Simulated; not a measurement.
# Tl3Bi4: the cost of one run

Method: DFT PBE, scalar-relativistic, plane waves, PAW.

## (1) The system as given

The structure is orthorhombic, space group Pmmm (No. 47). The conventional cell has a = 3.394 Å, b = 5.709 Å, c = 29.888 Å, α = 90.00°, β = 90.00°, γ = 90.00°. Tl (site symmetry mm2) is surrounded by 2 Tl at 3.39 Å and 6 Bi at 3.71 Å. Bi (site symmetry mm2) has 4 Bi at 3.30 to 3.39 Å and 6 Tl at 3.71 Å as nearest neighbours. Bi (site symmetry mm2) has 5 Bi at 3.30 to 3.39 Å and 6 Tl at 3.71 Å as nearest neighbours. Around Tl (site symmetry mmm) lie 2 Tl at 3.39 Å and 12 Bi at 3.71 Å.

Structure file:

```
Tl Bi
1.0
     3.39376    0.00000    0.00000
     0.00000    5.70866    0.00000
     0.00000    0.00000   29.88770
Tl Bi
3 4
Direct
  0.00000 0.50000 0.33459
  0.00000 0.00000 0.50000
  0.00000 0.50000 0.66541
  0.50000 0.00000 0.38972
  0.50000 0.50000 0.44486
  0.50000 0.50000 0.55514
  0.50000 0.00000 0.61028
```

Slab cut from the bulk at the bulk's listed lattice constants, lower half held.

## (2) Relaxing the atoms

Input file input.yaml:

```yaml
crystal:
  lattice:
    - [3.39375558, 0.0, 0.0]
    - [0.0, 5.7086645, 0.0]
    - [0.0, 0.0, 29.887696739]
  atoms:
    - { symbol: Tl, position: [0.0, 0.5, 0.334585836] }
    - { symbol: Bi, position: [0.5, 0.0, 0.3897238845] }
    - { symbol: Bi, position: [0.5, 0.49999999, 0.4448619422] }
    - { symbol: Tl, position: [0.0, 0.0, 0.5] }
    - { symbol: Bi, position: [0.5, 0.5, 0.5551380578] }
    - { symbol: Bi, position: [0.5, 0.99999999, 0.6102761155] }
    - { symbol: Tl, position: [0.0, 0.5, 0.665414164] }
basis:
  ecutwfc: 420.0
  fft_grid_basis: typed
kpoints:
  mp_grid: { grid: [8, 5, 1] }
hamiltonian:
  xc: pbe
scf:
  occupations: { method: gaussian, width: 0.1 }
output:
  forces: true
  eigenvalues: true
efield:
  axis: 3
  dipole_correction: true
  ramp_width: 0.04
relax:
  adjacent_minimum: "off"
  f_tol: 0.04
  max_steps: 40
  constraints: [{ sites: [0, 1, 2] }]
```

Launch:

```
$ dft run input.yaml --threads 1 --pin off --max-ram 2211MiB --backend cpu --events-out ev --progress --plain --runs-dir out
```

Q: Estimate wall time and peak memory on 1 thread of Intel Xeon Platinum 8488C (Sapphire Rapids), shared host.

About 2.6 min, with a peak of 0.88 GiB.
